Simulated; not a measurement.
**Exchange and kinetic functionals tested on atomic densities: In²⁺, Np⁸³⁺, Sb, Bk¹⁷⁺, Mg⁺**

Aim: take each self-consistent density and evaluate many functionals on it, against the exact exchange and kinetic energies of the same orbitals. Every spin shell is full or empty, so the densities are truly spherical.

The numbers are computed with a radial shooting solver on a logarithmic mesh, Libxc functionals (non-relativistic Kohn-Sham, PBE, spin-polarised, spherical densities, point nucleus; open shells are filled with parallel spins first), except any that are marked as measured or tabulated.

## Step 1: What is computed

| Item | Value |
| --- | --- |
| species | In²⁺ ([Kr] 4d10 5s1), Np⁸³⁺ ([Ne]), Sb ([Kr] 4d10 5s2 5p3), Bk¹⁷⁺ ([Hg]), Mg⁺ ([Ne] 3s1) |

In the logs a row gives level, spin channel, occupation and eigenvalue; Etot, Ekin, Encl (electron-nucleus), Eh (Hartree) and Exc are energies, all in hartree; err is the last residual, it the number of iterations.

## Step 2: In²⁺, [Kr] 4d10 5s1

Input:

```text
Z 49
configuration [Kr] 4d10 5s1
relativity non-relativistic
functional pbe,pbe
spin polarised
nucleus point
```

What it wrote:

```text
1s      1   1.0000        -985.43505161
2s      1   1.0000        -144.85858095
2p      1   3.0000        -135.32480108
3s      1   1.0000         -27.91235405
3p      1   3.0000         -24.01010800
3d      1   5.0000         -16.78126259
4s      1   1.0000          -4.72395732
4p      1   3.0000          -3.45129786
4d      1   5.0000          -1.37695890
5s      1   1.0000          -0.84972387
1s      2   1.0000        -985.43385939
2s      2   1.0000        -144.85823408
2p      2   3.0000        -135.32430929
3s      2   1.0000         -27.91130937
3p      2   3.0000         -24.00907518
3d      2   5.0000         -16.78044985
4s      2   1.0000          -4.72152841
4p      2   3.0000          -3.44794014
4d      2   5.0000          -1.36761790
5s      2   0.0000          -0.81069677
Etot -5741.223788569792
Ekin 5738.952316665551
Encl -13628.65240171111
Eh 2303.7185964346363
Exc -155.24229995886947
err 8.586750824564668e-09
it 14
```

5s up is the highest filled level (-23.122 eV). Exact exchange of these orbitals: -153.367 hartree.

Radial moments (bohr):

```
  level  occupation  energy (eV)     <r>  outermost maximum (interpolated)  90 % within  nodes
  4s up           1      -128.55  0.8788                             0.797         1.27      3
4s down           1      -128.48  0.8783                             0.797         1.27      3
  4p up           3      -93.915  0.9353                             0.828         1.38      2
4p down           3      -93.823  0.9340                             0.828         1.38      2
  4d up           5      -37.469   1.159                             0.926         1.81      1
4d down           5      -37.215   1.151                             0.925         1.79      1
  5s up           1      -23.122   2.422                              2.12         3.52      4
5s down           0      -22.060   2.412                              2.12         3.50      4
```

Radial density 4πr²ρ:

```
r (bohr)  4πr²ρ (e/bohr)
 0.00118           1.288
 0.00180           2.829
 0.00275           6.018
 0.00421           12.19
 0.00643           22.90
 0.00990           38.76
  0.0151           54.78
  0.0231           61.37
  0.0353           55.35
  0.0540           57.15
  0.0832           76.64
   0.127           69.84
   0.194           55.82
   0.297           63.83
   0.454           29.95
   0.699           20.51
    1.07           17.46
    1.63           5.047
    2.49          0.9664
    3.81          0.1178
```

## Step 3: Np⁸³⁺, [Ne]

Input:

```text
Z 93
configuration [Ne]
relativity non-relativistic
functional pbe,pbe
spin polarised
nucleus point
```

What it wrote:

```text
1s      1   1.0000       -4080.52915317
2s      1   1.0000        -942.40873833
2p      1   3.0000        -925.81728209
1s      2   1.0000       -4080.52915317
2s      2   1.0000        -942.40873833
2p      2   3.0000        -925.81728209
Etot -16496.616112658405
Ekin 16496.168919009346
Encl -33778.46436885772
Eh 941.8125480089454
Exc -156.1332108189768
err 1.427671665639573e-08
it 12
```

Highest occupied level: 2p at -25193 eV. Exact exchange of these orbitals: -157.366 hartree.

## Step 4: Sb, [Kr] 4d10 5s2 5p3

Input:

```text
Z 51
configuration [Kr] 4d10 5s2 5p3
relativity non-relativistic
functional pbe,pbe
spin polarised
nucleus point
```

What it wrote:

```text
1s      1   1.0000       -1071.99509093
2s      1   1.0000        -159.29877497
2p      1   3.0000        -149.25337286
3s      1   1.0000         -31.13020231
3p      1   3.0000         -26.96044233
3d      1   5.0000         -19.22219069
4s      1   1.0000          -5.05622480
4p      1   3.0000          -3.64552453
4d      1   5.0000          -1.28937820
5s      1   1.0000          -0.45980723
5p      1   3.0000          -0.20335137
1s      2   1.0000       -1071.99292559
2s      2   1.0000        -159.29801334
2p      2   3.0000        -149.25167024
3s      2   1.0000         -31.12834914
3p      2   3.0000         -26.95829404
3d      2   5.0000         -19.22020830
4s      2   1.0000          -5.05158112
4p      2   3.0000          -3.64047647
4d      2   5.0000          -1.27991185
5s      2   1.0000          -0.39124564
5p      2   0.0000          -0.13276090
Etot -6315.446405005515
Ekin 6313.0328243705135
Encl -15008.295244942117
Eh 2545.5585211416833
Exc -165.7425055755951
err 4.8697004816133636e-09
it 13
```

Highest occupied level: 5p up at -5.533 eV. Exact exchange of these orbitals: -163.751 hartree.

## Step 5: Bk¹⁷⁺, [Hg]

Input:

```text
Z 97
configuration [Hg]
relativity non-relativistic
functional pbe,pbe
spin polarised
nucleus point
```

What it wrote:

```text
1s      1   1.0000       -4133.52155016
2s      1   1.0000        -735.17378409
2p      1   3.0000        -712.96419715
3s      1   1.0000        -197.95983650
3p      1   3.0000        -186.98217656
3d      1   5.0000        -166.47218818
4s      1   1.0000         -60.49141481
4p      1   3.0000         -55.32458924
4d      1   5.0000         -45.66947911
4f      1   7.0000         -32.24134302
5s      1   1.0000         -22.40544944
5p      1   3.0000         -20.27058455
5d      1   5.0000         -16.44368328
6s      1   1.0000         -11.04678411
1s      2   1.0000       -4133.52155016
2s      2   1.0000        -735.17378409
2p      2   3.0000        -712.96419715
3s      2   1.0000        -197.95983650
3p      2   3.0000        -186.98217656
3d      2   5.0000        -166.47218818
4s      2   1.0000         -60.49141481
4p      2   3.0000         -55.32458924
4d      2   5.0000         -45.66947911
4f      2   7.0000         -32.24134302
5s      2   1.0000         -22.40544944
5p      2   3.0000         -20.27058455
5d      2   5.0000         -16.44368328
6s      2   1.0000         -11.04678411
Etot -29019.212506735068
Ekin 29014.335951916448
Encl -67824.06574609267
Eh 10251.571802982708
Exc -461.0545155415525
err 4.1528588605233064e-10
it 15
```

Highest occupied level: 6s at -300.60 eV. Exact exchange of these orbitals: -457.465 hartree.

## Step 6: Mg⁺, [Ne] 3s1

Input:

```text
Z 12
configuration [Ne] 3s1
relativity non-relativistic
functional pbe,pbe
spin polarised
nucleus point
```

What it wrote:

```text
1s      1   1.0000         -46.53693019
2s      1   1.0000          -3.25597867
2p      1   3.0000          -2.04698083
3s      1   1.0000          -0.43728805
1s      2   1.0000         -46.53425625
2s      2   1.0000          -3.25022490
2p      2   3.0000          -2.04074547
3s      2   0.0000          -0.36351419
Etot -199.67537479112264
Ekin 199.33321127011556
Encl -474.9458603766635
Eh 92.06867853135435
Exc -16.13140421592903
err 1.7135215806530335e-10
it 16
```

Highest occupied level: 3s up at -11.899 eV. Exact exchange of these orbitals: -15.8192 hartree.

## Step 7: What came out

```
error in magnitude (%)    In²⁺   Np⁸³⁺      Sb   Bk¹⁷⁺     Mg⁺
         exchange, LDA   -4.90   -8.06   -4.82   -3.61   -8.57
         exchange, B88   +0.02   -0.40   +0.01   +0.02   +0.13
      exchange, revPBE   -0.29   -0.59   -0.30   -0.29   +0.08
        exchange, PW91   -0.01   -0.65   -0.02   -0.00   -0.03
        exchange, PW86   -0.19   -0.26   -0.21   -0.48   +0.75
        exchange, SCAN   +0.17   +0.24   +0.16   -0.02   +0.37
      exchange, r2SCAN   -0.10   -0.06   -0.11   -0.26   +0.17
         exchange, MS2   -0.58   -0.40   -0.60   -0.71   +0.33
      exchange, Tao-Mo   -0.81   -0.79   -0.82   -0.87   +0.15
 kinetic, Thomas-Fermi   -5.32   -5.81   -5.26   -4.34   -7.92
      kinetic, TF + vW  +36.52  +48.88  +36.03  +28.98  +58.48
    kinetic, TF + vW/9   -0.67   +0.27   -0.67   -0.63   -0.54
        kinetic, APBEK   +0.13   +0.96   +0.13   +0.06   +0.21
     kinetic, revAPBEK   +0.31   +1.26   +0.30   +0.19   +0.64
    kinetic, Perdew 92   -0.66   +0.28   -0.66   -0.63   -0.53
      kinetic, Pearson   -0.92   -0.64   -0.91   -0.77   -1.99
          kinetic, LKT  +19.35  +28.18  +19.04  +14.90  +34.25
          kinetic, PG1  +15.21  +23.09  +14.96  +11.60  +28.01
```

What this shows: Negative means that the magnitude is too small. For exchange the mean absolute error is least for B88 (0.12 %) and largest for LDA (5.99 %). Among the orbital-free kinetic functionals APBEK (0.30 %) does best and TF + vW (41.78 %) worst. The functionals are evaluated on one density each, not self-consistently.

Time and hardware: 5 timed runs behind this took 0.08 to 0.25 s of wall time each (median 0.19 s), on one thread (processor not recorded).
